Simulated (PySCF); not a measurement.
# B2H6O2Si: NMR shifts at several levels of theory

How much do the NMR shifts of B2H6O2Si (`BOBO[SiH3]`) depend on the level of theory, and what does each level cost?

The runs use PySCF 2.14.0, with density-fitted response routines of our own; the level of theory stands in each step. All values are computed, except where a source is named. Atoms count from 0, in the outputs and in this text.

## 1. Starting geometry

11 atoms, charge 0, multiplicity 1; geometry from: GFN2-xTB. The atoms were then displaced at random by about 0.01 Å, so the start is not that level's minimum.

Bonds of the start (Å): B0–O1 1.31, O1–B2 1.33, B2–O3 1.29, O3–Si4 1.63, B0–H5 1.15, B0–H6 1.20, B2–H7 1.18, Si4–H8 1.50, Si4–H9 1.46, Si4–H10 1.46.

## 2. Geometry optimisation at PBE0-D3(BJ)/def2-SVP

Job settings and geometry (Å):

```
{"job": {"xc": "PBE0", "basis": "def2-SVP", "d3": "d3bj", "grid": 1, "shake": 0.01, "kind": "geom"}, "charge": 0, "multiplicity": 1}
B      2.291880     0.343020     0.189150
O      1.303150    -0.286390    -0.401560
B      0.237490    -0.874830    -0.933950
O     -0.955300    -0.587230    -0.523080
Si    -1.958170     0.265470     0.435710
H      2.764250    -0.071350     1.157150
H      2.661720     1.383860    -0.278850
H      0.417260    -1.674680    -1.779400
H     -1.280280     0.716940     1.689710
H     -3.039100    -0.667380     0.753730
H     -2.404790     1.426750    -0.324290
```

Command:

```
$ OMP_NUM_THREADS=1 python probes_run.py task.json out
```

One launch serves the whole session: the jobs run in the order shown.

The program printed:

```text
step   0  E = -492.78509938  max force = 0.036124
step   1  E = -492.79292261  max force = 0.014292
step   2  E = -492.79343148  max force = 0.006271
step   3  E = -492.79359289  max force = 0.005451
step   4  E = -492.79373776  max force = 0.011244
step   5  E = -492.79391795  max force = 0.005070
step   6  E = -492.79407448  max force = 0.001885
step   7  E = -492.79411420  max force = 0.001447
step   8  E = -492.79412155  max force = 0.000422
optimisation converged
```

Run time: 28 s. Hardware: 1 thread of Arm Neoverse V2, shared host; peak memory 0.43 GiB.

Along the way:

| step | energy from step 0 (eV) | largest force component (eV/Å) |
| --- | --- | --- |
| 0 | 0.0000 | 1.8576 |
| 1 | -0.2129 | 0.7349 |
| 2 | -0.2267 | 0.3225 |
| 3 | -0.2311 | 0.2803 |
| 4 | -0.2351 | 0.5782 |
| 5 | -0.2400 | 0.2607 |
| 6 | -0.2442 | 0.0969 |
| 7 | -0.2453 | 0.0744 |
| 8 | -0.2455 | 0.0217 |

Close pairs (by a distance rule), those that changed most:

| bond | before (Å) | after (Å) | change (Å) |
| --- | --- | --- | --- |
| B2–O3 | 1.294 | 1.353 | +0.059 |
| B0–H5 | 1.154 | 1.212 | +0.058 |
| O3–Si4 | 1.629 | 1.676 | +0.048 |
| Si4–H10 | 1.458 | 1.490 | +0.032 |
| B2–H7 | 1.178 | 1.206 | +0.029 |
| Si4–H9 | 1.463 | 1.488 | +0.025 |
| O1–B2 | 1.329 | 1.350 | +0.022 |
| B0–O1 | 1.313 | 1.333 | +0.021 |

The final coordinates are the input of the step that follows.

| at the end point | value |
| --- | --- |
| point group (found at 0.08 Å tolerance) | C1 |
| rotational constants (GHz, main isotopes) | 8.702, 2.192, 1.817 |
| dipole moment (D) | 0.94 |

## 3. Nuclear shieldings: PBE0/6-31G*

Job settings and geometry (Å):

```
{"job": {"kind": "nmr", "xc": "PBE0", "basis": "6-31G*", "pop": true}, "charge": 0, "multiplicity": 1}
B      2.416348     1.100884     0.570371
O      1.399995     0.495918    -0.045323
B      0.394740    -0.140895    -0.683346
O     -0.897551     0.081846    -0.350540
Si    -1.719806     1.049753     0.743565
H      2.913652     0.578107     1.544178
H      2.808857     2.162899     0.139328
H      0.660848    -0.921161    -1.564161
H     -0.810581     1.511790     1.833448
H     -2.825613     0.235603     1.315748
H     -2.273375     2.225848     0.015955
```

With the program's defaults for keys left out, this is: GIAO PBE0/6-31G* NMR shielding, non-relativistic, gas phase.

The program printed:

```text
coarse grid: 9688 points
cycle   1  E = -492.9276573245  dE =  3.793e-01  |g| = 8.028e-01  |ddm| = 2.880e+00
cycle   2  E = -492.7294731259  dE =  1.982e-01  |g| = 1.288e+00  |ddm| = 1.425e+00
cycle   3  E = -493.0486026110  dE = -3.191e-01  |g| = 5.104e-02  |ddm| = 9.554e-01
cycle   4  E = -493.0491966570  dE = -5.940e-04  |g| = 2.215e-02  |ddm| = 7.096e-02
cycle   5  E = -493.0493294786  dE = -1.328e-04  |g| = 5.707e-03  |ddm| = 2.235e-02
cycle   6  E = -493.0493350189  dE = -5.540e-06  |g| = 2.220e-03  |ddm| = 5.014e-03
final grid: 88992 points
cycle   7  E = -493.0055549061  dE = -1.105e-05  |g| = 6.991e-03  |ddm| = 1.400e-02
cycle   8  E = -493.0055429967  dE =  1.191e-05  |g| = 1.072e-02  |ddm| = 1.126e-02
cycle   9  E = -493.0055644180  dE = -2.142e-05  |g| = 6.974e-04  |ddm| = 7.024e-03
cycle  10  E = -493.0055645230  dE = -1.050e-07  |g| = 2.084e-04  |ddm| = 6.167e-04
cycle  11  E = -493.0055645312  dE = -8.154e-09  |g| = 6.083e-05  |ddm| = 1.798e-04
cycle  12  E = -493.0055645318  dE = -6.929e-10  |g| = 1.146e-05  |ddm| = 5.524e-05
converged SCF energy = -493.0055645318

GIAO shielding tensors (ppm)
atom      isotropic    diamagn.    paramagn.     s11        s22        s33       span
  0 B       71.382     198.376    -126.994     27.210     73.202    113.735     86.525
  1 O       80.706     387.208    -306.502    -19.574     64.251    197.440    217.014
  2 B       92.887     201.557    -108.670     78.957     93.751    105.953     26.996
  3 O      239.148     389.349    -150.202    156.363    221.550    339.530    183.166
  4 Si     429.425     880.270    -450.845    391.890    408.573    487.813     95.923
  5 H       26.281      30.249      -3.967     25.643     26.098     27.103      1.460
  6 H       26.287      29.496      -3.209     25.653     26.073     27.134      1.481
  7 H       27.260      29.897      -2.638     24.559     26.458     30.763      6.204
  8 H       26.528      29.961      -3.433     23.043     26.112     30.428      7.384
  9 H       26.789      28.705      -1.916     23.686     25.248     31.434      7.748
 10 H       26.751      28.491      -1.740     23.677     25.098     31.478      7.800
```

Wall time 5.1 s (1 thread of Arm Neoverse V2, shared host); peak memory 0.47 GiB.

The references, computed at this level on geometries of the same kind, shield at (ppm): ¹H TMS 31.96, ²⁹Si TMS 418.1, ¹⁷O H2O 324.2, ¹¹B BF3·OEt2 112.3. Their shielding less the atom's gives the shift. The references are single molecules in the gas phase, so shifts against H2O, NH3, PH3, H3PO4 or CFCl3 are not on the usual liquid scales and can be off by tens of ppm. Atoms listed in one row are averaged.

| atoms | environment | σ (ppm) | δ (ppm) |
| --- | --- | --- | --- |
| H5, H6 | hydrogen on a boron bonded to O | 26.28 | 5.68 |
| H8, H9, H10 | hydrogen on a silicon bonded to O | 26.69 | 5.27 |
| H7 | hydrogen on a boron bonded to 2 O | 27.26 | 4.70 |
| B0 | boron bonded to O, 2 H | 71.4 | 40.9 |
| B2 | boron bonded to 2 O, H | 92.9 | 19.4 |
| O1 | oxygen bonded to 2 B | 80.7 | 243.5 |
| O3 | oxygen bonded to B, Si | 239.1 | 85.0 |
| Si4 | silicon bonded to O, 3 H | 429.4 | -11.3 |

Charges from the same density, by scheme (e):

| atoms | Mulliken | IAO | Hirshfeld | ESP fit |
| --- | --- | --- | --- | --- |
| B0 | 0.16 | 0.18 | 0.18 | 0.27 |
| O1 | -0.27 | -0.37 | -0.16 | -0.21 |
| B2 | 0.39 | 0.40 | 0.23 | 0.44 |
| O3 | -0.51 | -0.63 | -0.25 | -0.42 |
| Si4 | 0.56 | 0.83 | 0.38 | 0.49 |

Mayer bond orders: B0–O1 1.28, O1–B2 1.12, B2–O3 1.18, O3–Si4 0.92.

## 4. Nuclear shieldings: PBE0/6-311+G(2d,p)

Settings changed since step 3:

```diff
@@ -1,2 +1,2 @@
-{"job": {"kind": "nmr", "xc": "PBE0", "basis": "6-31G*", "pop": true}, "charge": 0, "multiplicity": 1}
+{"job": {"kind": "nmr", "xc": "PBE0", "basis": "6-311+G(2d,p)", "pop": true}, "charge": 0, "multiplicity": 1}
 B      2.416348     1.100884     0.570371
```

Level: GIAO PBE0/6-311+G(2d,p) NMR shielding, non-relativistic, gas phase.

The program printed:

```text
coarse grid: 9688 points
cycle   1  E = -492.9636133585  dE =  3.823e-01  |g| = 8.666e-01  |ddm| = 3.788e+00
cycle   2  E = -492.7254929983  dE =  2.381e-01  |g| = 1.420e+00  |ddm| = 1.287e+00
cycle   3  E = -493.0918212017  dE = -3.663e-01  |g| = 7.195e-02  |ddm| = 9.061e-01
cycle   4  E = -493.0928622706  dE = -1.041e-03  |g| = 2.807e-02  |ddm| = 1.074e-01
cycle   5  E = -493.0930302795  dE = -1.680e-04  |g| = 9.476e-03  |ddm| = 2.550e-02
cycle   6  E = -493.0930445302  dE = -1.425e-05  |g| = 3.085e-03  |ddm| = 6.787e-03
cycle   7  E = -493.0930461715  dE = -1.641e-06  |g| = 5.200e-04  |ddm| = 1.977e-03
final grid: 88992 points
cycle   8  E = -493.1018260782  dE = -3.487e-05  |g| = 7.787e-03  |ddm| = 6.162e-02
cycle   9  E = -493.1018137588  dE =  1.232e-05  |g| = 1.147e-02  |ddm| = 9.797e-03
cycle  10  E = -493.1018357051  dE = -2.195e-05  |g| = 7.026e-04  |ddm| = 6.261e-03
cycle  11  E = -493.1018358173  dE = -1.122e-07  |g| = 1.513e-04  |ddm| = 8.480e-04
cycle  12  E = -493.1018358209  dE = -3.655e-09  |g| = 1.014e-04  |ddm| = 1.770e-04
cycle  13  E = -493.1018358227  dE = -1.799e-09  |g| = 1.349e-05  |ddm| = 6.368e-05
cycle  14  E = -493.1018358228  dE = -3.467e-11  |g| = 2.402e-06  |ddm| = 1.339e-05
converged SCF energy = -493.1018358228

GIAO shielding tensors (ppm)
atom      isotropic    diamagn.    paramagn.     s11        s22        s33       span
  0 B       60.852     188.487    -127.635     11.865     61.692    108.999     97.134
  1 O       49.873     403.499    -353.626    -55.316     30.762    174.173    229.489
  2 B       82.762     191.191    -108.429     66.425     83.212     98.648     32.223
  3 O      222.716     394.903    -172.187    135.570    211.366    321.210    185.640
  4 Si     386.534     876.064    -489.529    342.846    363.365    453.392    110.545
  5 H       25.911      29.103      -3.192     25.377     25.793     26.563      1.186
  6 H       25.925      29.219      -3.294     25.371     25.788     26.614      1.243
  7 H       26.762      27.779      -1.017     23.921     26.297     30.068      6.147
  8 H       26.093      28.827      -2.734     22.812     25.583     29.884      7.072
  9 H       26.365      28.061      -1.696     23.447     24.784     30.864      7.417
 10 H       26.335      27.990      -1.655     23.437     24.620     30.948      7.511
```

Wall time 14 s (1 thread of Arm Neoverse V2, shared host); peak memory 0.86 GiB.

In short: δ B0 41.6, B2 19.7, O1 276.7, O3 103.9, H5 5.59, H8 5.25 ppm (means over like atoms).

## 5. Shielding tensors: PBE0/def2-SVP

Settings changed since step 4:

```diff
@@ -1,2 +1,2 @@
-{"job": {"kind": "nmr", "xc": "PBE0", "basis": "6-311+G(2d,p)", "pop": true}, "charge": 0, "multiplicity": 1}
+{"job": {"kind": "nmr", "xc": "PBE0", "basis": "def2-SVP", "pop": true}, "charge": 0, "multiplicity": 1}
 B      2.416348     1.100884     0.570371
```

Level: GIAO PBE0/def2-SVP NMR shielding, non-relativistic, gas phase.

The program printed:

```text
coarse grid: 9688 points
cycle   1  E = -492.5926557423  dE =  3.534e-01  |g| = 7.916e-01  |ddm| = 3.255e+00
cycle   2  E = -492.3970421532  dE =  1.956e-01  |g| = 1.276e+00  |ddm| = 1.555e+00
cycle   3  E = -492.7097229620  dE = -3.127e-01  |g| = 5.415e-02  |ddm| = 1.049e+00
cycle   4  E = -492.7104089474  dE = -6.860e-04  |g| = 2.216e-02  |ddm| = 8.372e-02
cycle   5  E = -492.7105332029  dE = -1.243e-04  |g| = 7.540e-03  |ddm| = 2.638e-02
cycle   6  E = -492.7105432911  dE = -1.009e-05  |g| = 2.212e-03  |ddm| = 6.422e-03
cycle   7  E = -492.7105442224  dE = -9.314e-07  |g| = 3.547e-04  |ddm| = 1.770e-03
final grid: 88992 points
cycle   8  E = -492.7878225983  dE = -1.963e-05  |g| = 7.164e-03  |ddm| = 1.650e-02
cycle   9  E = -492.7878106756  dE =  1.192e-05  |g| = 1.087e-02  |ddm| = 1.180e-02
cycle  10  E = -492.7878323505  dE = -2.167e-05  |g| = 3.971e-04  |ddm| = 7.516e-03
cycle  11  E = -492.7878324012  dE = -5.068e-08  |g| = 9.730e-05  |ddm| = 6.260e-04
cycle  12  E = -492.7878324020  dE = -8.372e-10  |g| = 7.629e-05  |ddm| = 1.209e-04
cycle  13  E = -492.7878324031  dE = -1.110e-09  |g| = 1.106e-05  |ddm| = 5.635e-05
cycle  14  E = -492.7878324031  dE = -2.319e-11  |g| = 2.070e-06  |ddm| = 1.121e-05
converged SCF energy = -492.7878324031

GIAO shielding tensors (ppm)
atom      isotropic    diamagn.    paramagn.     s11        s22        s33       span
  0 B       67.320     199.411    -132.091     21.350     67.078    113.533     92.184
  1 O       74.140     381.700    -307.560    -37.635     60.009    200.047    237.683
  2 B       89.094     205.856    -116.762     74.441     88.401    104.442     30.002
  3 O      238.608     386.737    -148.129    155.105    216.154    344.564    189.458
  4 Si     453.017     878.853    -425.836    417.239    429.636    512.176     94.937
  5 H       25.861      30.509      -4.647     25.246     25.757     26.580      1.333
  6 H       25.879      29.634      -3.755     25.259     25.756     26.623      1.363
  7 H       26.872      30.572      -3.700     24.088     25.936     30.593      6.505
  8 H       26.164      29.903      -3.739     22.798     25.791     29.901      7.103
  9 H       26.432      28.440      -2.008     23.357     24.854     31.085      7.728
 10 H       26.409      28.294      -1.885     23.396     24.731     31.101      7.705
```

It took 6.2 s on 1 thread of Arm Neoverse V2, shared host; peak memory 0.53 GiB.

Key values: δ B0 43.3, B2 21.6, O1 268.9, O3 104.4, H5 5.47, H8 5.01 ppm (means over like atoms).

## 6. Nuclear shieldings: PBE0/def2-TZVP

Settings changed since step 5:

```diff
@@ -1,2 +1,2 @@
-{"job": {"kind": "nmr", "xc": "PBE0", "basis": "def2-SVP", "pop": true}, "charge": 0, "multiplicity": 1}
+{"job": {"kind": "nmr", "xc": "PBE0", "basis": "def2-TZVP", "pop": true}, "charge": 0, "multiplicity": 1}
 B      2.416348     1.100884     0.570371
```

With the program's defaults for keys left out, this is: GIAO PBE0/def2-TZVP NMR shielding, non-relativistic, gas phase.

The program printed:

```text
coarse grid: 9688 points
cycle   1  E = -492.9948531183  dE =  3.790e-01  |g| = 8.707e-01  |ddm| = 2.595e+00
cycle   2  E = -492.7588979976  dE =  2.360e-01  |g| = 1.422e+00  |ddm| = 1.185e+00
cycle   3  E = -493.1237620657  dE = -3.649e-01  |g| = 6.882e-02  |ddm| = 8.174e-01
cycle   4  E = -493.1247254967  dE = -9.634e-04  |g| = 2.829e-02  |ddm| = 7.342e-02
cycle   5  E = -493.1249083238  dE = -1.828e-04  |g| = 8.193e-03  |ddm| = 2.618e-02
cycle   6  E = -493.1249186632  dE = -1.034e-05  |g| = 3.119e-03  |ddm| = 5.039e-03
cycle   7  E = -493.1249203145  dE = -1.651e-06  |g| = 5.169e-04  |ddm| = 1.716e-03
final grid: 88992 points
cycle   8  E = -493.1243528169  dE = -5.567e-05  |g| = 7.178e-03  |ddm| = 9.489e-02
cycle   9  E = -493.1243423294  dE =  1.049e-05  |g| = 1.070e-02  |ddm| = 8.518e-03
cycle  10  E = -493.1243613778  dE = -1.905e-05  |g| = 5.916e-04  |ddm| = 4.960e-03
cycle  11  E = -493.1243614607  dE = -8.286e-08  |g| = 1.453e-04  |ddm| = 6.473e-04
cycle  12  E = -493.1243614637  dE = -3.034e-09  |g| = 1.019e-04  |ddm| = 1.465e-04
cycle  13  E = -493.1243614655  dE = -1.806e-09  |g| = 1.459e-05  |ddm| = 5.260e-05
cycle  14  E = -493.1243614656  dE = -3.865e-11  |g| = 2.087e-06  |ddm| = 1.157e-05
converged SCF energy = -493.1243614656

GIAO shielding tensors (ppm)
atom      isotropic    diamagn.    paramagn.     s11        s22        s33       span
  0 B       60.359     202.140    -141.782     10.767     61.723    108.585     97.818
  1 O       48.580     383.027    -334.448    -58.155     28.711    175.182    233.336
  2 B       82.915     204.579    -121.664     66.260     83.276     99.211     32.951
  3 O      220.161     379.158    -158.997    131.804    208.729    319.949    188.145
  4 Si     376.082     878.558    -502.476    332.305    352.121    443.820    111.515
  5 H       25.879      30.592      -4.713     25.316     25.828     26.493      1.178
  6 H       25.892      29.856      -3.964     25.307     25.820     26.548      1.241
  7 H       26.713      29.663      -2.950     23.884     26.291     29.963      6.079
  8 H       26.076      30.025      -3.949     22.916     25.453     29.859      6.943
  9 H       26.338      28.754      -2.417     23.493     24.711     30.809      7.316
 10 H       26.315      28.666      -2.351     23.519     24.538     30.888      7.369
```

It took 16 s on 1 thread of Arm Neoverse V2, shared host; peak memory 0.94 GiB.

In short: δ B0 42.3, B2 19.7, O1 284.0, O3 112.4, H5 5.60, H8 5.24 ppm (means over like atoms).

## 7. Shielding tensors: PBE0/cc-pVDZ

Settings changed since step 6:

```diff
@@ -1,2 +1,2 @@
-{"job": {"kind": "nmr", "xc": "PBE0", "basis": "def2-TZVP", "pop": true}, "charge": 0, "multiplicity": 1}
+{"job": {"kind": "nmr", "xc": "PBE0", "basis": "cc-pVDZ", "pop": true}, "charge": 0, "multiplicity": 1}
 B      2.416348     1.100884     0.570371
```

Level: GIAO PBE0/cc-pVDZ NMR shielding, non-relativistic, gas phase.

The program printed:

```text
coarse grid: 9688 points
cycle   1  E = -492.8970557640  dE =  4.263e-01  |g| = 7.978e-01  |ddm| = 6.232e+00
cycle   2  E = -492.6923158297  dE =  2.047e-01  |g| = 1.299e+00  |ddm| = 2.514e+00
cycle   3  E = -493.0155724954  dE = -3.233e-01  |g| = 5.490e-02  |ddm| = 1.520e+00
cycle   4  E = -493.0162885106  dE = -7.160e-04  |g| = 2.297e-02  |ddm| = 1.553e-01
cycle   5  E = -493.0164251484  dE = -1.366e-04  |g| = 7.607e-03  |ddm| = 5.558e-02
cycle   6  E = -493.0164353215  dE = -1.017e-05  |g| = 2.330e-03  |ddm| = 1.135e-02
cycle   7  E = -493.0164363490  dE = -1.027e-06  |g| = 3.826e-04  |ddm| = 3.492e-03
final grid: 88992 points
cycle   8  E = -493.0278535700  dE = -1.761e-05  |g| = 5.829e-03  |ddm| = 3.708e-02
cycle   9  E = -493.0278467061  dE =  6.864e-06  |g| = 8.607e-03  |ddm| = 1.805e-02
cycle  10  E = -493.0278602439  dE = -1.354e-05  |g| = 5.169e-04  |ddm| = 1.032e-02
cycle  11  E = -493.0278603253  dE = -8.140e-08  |g| = 8.460e-05  |ddm| = 1.417e-03
cycle  12  E = -493.0278603259  dE = -6.315e-10  |g| = 6.649e-05  |ddm| = 1.736e-04
cycle  13  E = -493.0278603267  dE = -8.387e-10  |g| = 9.968e-06  |ddm| = 8.207e-05
converged SCF energy = -493.0278603267

GIAO shielding tensors (ppm)
atom      isotropic    diamagn.    paramagn.     s11        s22        s33       span
  0 B       70.868     200.916    -130.048     25.187     71.016    116.401     91.214
  1 O       68.752     372.414    -303.662    -42.681     52.648    196.290    238.971
  2 B       92.800     208.090    -115.290     77.660     92.108    108.632     30.973
  3 O      239.380     379.277    -139.897    152.337    220.309    345.494    193.158
  4 Si     453.432     880.558    -427.126    414.694    434.686    510.917     96.223
  5 H       25.697      30.637      -4.940     25.051     25.630     26.408      1.357
  6 H       25.708      29.885      -4.177     25.057     25.635     26.432      1.376
  7 H       26.639      30.945      -4.306     23.715     25.912     30.289      6.575
  8 H       26.126      29.696      -3.570     22.567     25.703     30.110      7.543
  9 H       26.374      28.529      -2.155     23.115     24.772     31.236      8.121
 10 H       26.365      28.377      -2.012     23.182     24.629     31.285      8.103
```

Run time: 6.6 s. Hardware: 1 thread of Arm Neoverse V2, shared host; peak memory 0.56 GiB.

In short: δ B0 42.9, B2 21.0, O1 274.6, O3 104.0, H5 5.59, H8 5.00 ppm (means over like atoms).

## 8. Nuclear shieldings: PBE0/cc-pVTZ

Settings changed since step 7:

```diff
@@ -1,2 +1,2 @@
-{"job": {"kind": "nmr", "xc": "PBE0", "basis": "cc-pVDZ", "pop": true}, "charge": 0, "multiplicity": 1}
+{"job": {"kind": "nmr", "xc": "PBE0", "basis": "cc-pVTZ", "pop": true}, "charge": 0, "multiplicity": 1}
 B      2.416348     1.100884     0.570371
```

Method: GIAO PBE0/cc-pVTZ NMR shielding, non-relativistic, gas phase.

The program printed:

```text
coarse grid: 9688 points
cycle   1  E = -492.9881076587  dE =  3.847e-01  |g| = 8.702e-01  |ddm| = 6.365e+00
cycle   2  E = -492.7554700295  dE =  2.326e-01  |g| = 1.419e+00  |ddm| = 2.401e+00
cycle   3  E = -493.1162817076  dE = -3.608e-01  |g| = 6.852e-02  |ddm| = 1.498e+00
cycle   4  E = -493.1172497264  dE = -9.680e-04  |g| = 2.813e-02  |ddm| = 1.457e-01
cycle   5  E = -493.1174316344  dE = -1.819e-04  |g| = 8.670e-03  |ddm| = 5.280e-02
cycle   6  E = -493.1174431808  dE = -1.155e-05  |g| = 3.204e-03  |ddm| = 1.126e-02
cycle   7  E = -493.1174449194  dE = -1.739e-06  |g| = 5.005e-04  |ddm| = 3.906e-03
final grid: 88992 points
cycle   8  E = -493.1178620702  dE = -5.962e-05  |g| = 7.233e-03  |ddm| = 7.689e-02
cycle   9  E = -493.1178511601  dE =  1.091e-05  |g| = 1.093e-02  |ddm| = 1.970e-02
cycle  10  E = -493.1178707922  dE = -1.963e-05  |g| = 5.182e-04  |ddm| = 1.160e-02
cycle  11  E = -493.1178708596  dE = -6.739e-08  |g| = 1.438e-04  |ddm| = 1.265e-03
cycle  12  E = -493.1178708622  dE = -2.644e-09  |g| = 1.047e-04  |ddm| = 2.708e-04
cycle  13  E = -493.1178708641  dE = -1.896e-09  |g| = 1.317e-05  |ddm| = 1.161e-04
cycle  14  E = -493.1178708641  dE = -3.115e-11  |g| = 1.705e-06  |ddm| = 1.868e-05
converged SCF energy = -493.1178708641

GIAO shielding tensors (ppm)
atom      isotropic    diamagn.    paramagn.     s11        s22        s33       span
  0 B       61.036     198.857    -137.821     12.025     61.958    109.125     97.100
  1 O       52.558     379.684    -327.126    -53.277     32.950    178.000    231.277
  2 B       83.278     203.039    -119.761     66.689     83.868     99.276     32.587
  3 O      225.681     378.129    -152.448    138.058    212.125    326.861    188.803
  4 Si     396.843     884.472    -487.629    352.803    371.907    465.819    113.016
  5 H       25.822      30.188      -4.366     25.227     25.775     26.465      1.237
  6 H       25.835      29.635      -3.800     25.218     25.768     26.519      1.301
  7 H       26.646      30.162      -3.515     23.755     26.233     29.951      6.196
  8 H       26.067      29.902      -3.835     22.803     25.479     29.920      7.117
  9 H       26.350      28.595      -2.245     23.401     24.726     30.923      7.522
 10 H       26.324      28.485      -2.160     23.417     24.555     31.001      7.584
```

Wall time 22 s (1 thread of Arm Neoverse V2, shared host); peak memory 0.9 GiB.

This run: δ B0 41.7, B2 19.5, O1 282.3, O3 109.2, H5 5.46, H8 5.04 ppm (means over like atoms).

(Part 1 of 2 ends here.)
